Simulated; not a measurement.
# ZrS2N2: the cost of one run

Program: an electronic-structure code. Level of theory: DFT PBE+D3(BJ), scalar-relativistic, plane waves, PAW. These are calculated values, not measurements.

7 further runs of the same task are left out: 2 that didn't finish, 5 set aside as unsound or not needed.

### Step 1. The structure to begin with

It takes space group P-6m2 (No. 187, hexagonal). Conventional cell: a = 3.542 Å, b = 3.542 Å, c = 32.000 Å, α = 90.00°, β = 90.00°, γ = 120.00°. Zr (site symmetry -6m2) has 6 S at 2.58 Å as nearest neighbours. S (site symmetry 3m) has 3 Zr at 2.58 Å as nearest neighbours.

Coordinates:

```xyz
3
Lattice="3.5417 0.0000 0.0000 -1.7709 3.0672 0.0000 0.0000 0.0000 32.0000" Properties=species:S:1:pos:R:3 pbc="T T T"
Zr    0.0000    0.0000   16.0000
S     0.0000    2.0448   17.5757
S     0.0000    2.0448   14.4243
```

This sheet was relaxed beforehand with the same method; its gap on the mesh is 1.02 eV.

### Step 2. Plan of the scan

Atoms count from 1 in the order of the input.

N2 is moved over the surface cell; relaxed at each place: the height of the adsorbate's atoms; substrate rigid; the origin of the map has the adsorbate above S2.

The axes are (1) position of N4 along the first surface vector, from above S2: 6 values from 0.000 to 0.833, periodic; (2) position of N4 along the second surface vector, from above S2: 6 values from 0.000 to 0.833, periodic.

Relaxed at each point: the height of the adsorbate's atoms; substrate rigid. Points are written as (first, second).

The two vectors of the plane (Å): (3.542, 0.000, 0.000); (-1.771, 3.067, 0.000).

### Step 3. The run at (0/6, 0/6) of the map's two axes

Contents of input.yaml:

```yaml
crystal:
  lattice:
    - [3.5417231155, 0.0, 0.0]
    - [-1.7708615578, 3.0672221911, 0.0]
    - [0.0, 0.0, 19.7514111569]
  atoms:
    - { symbol: Zr, position: [0.0, 0.0, 0.2822940363] }
    - { symbol: S, position: [0.3333333333, 0.6666666667, 0.3620708971] }
    - { symbol: S, position: [0.3333333333, 0.6666666667, 0.2025171755] }
    - { symbol: "N", position: [0.3333333333, 0.6666666667, 0.4613043131] }
    - { symbol: "N", position: [0.3333333333, 0.6666666667, 0.5169965364] }
basis:
  ecutwfc: 420
kpoints:
  mp_grid: { grid: [9, 9, 1] }
hamiltonian:
  xc: pbe
  pseudopotentials: { kind: paw, paw: { folder: soft_1 } }
  dispersion: d3bj
scf:
  occupations: { method: gaussian, width: 0.05 }
output:
  forces: true
  eigenvalues: true
relax:
  adjacent_minimum: "off"
  f_tol: 0.025
  max_steps: 16
  constraints: [{ sites: [0, 1, 2] }, { sites: [3, 4], fix: xy }]
efield:
  axis: 3
  dipole_correction: true
  ramp_width: 0.04
```

Run with:

```
> dft run input.yaml --threads 1 --pin off --max-ram 3072MiB --backend cpu --events-out ev --progress --plain --runs-dir out
```

What time and memory should one allow on 1 thread of Arm Neoverse V2, shared host?

About 74 s, with a peak of 0.39 GiB.
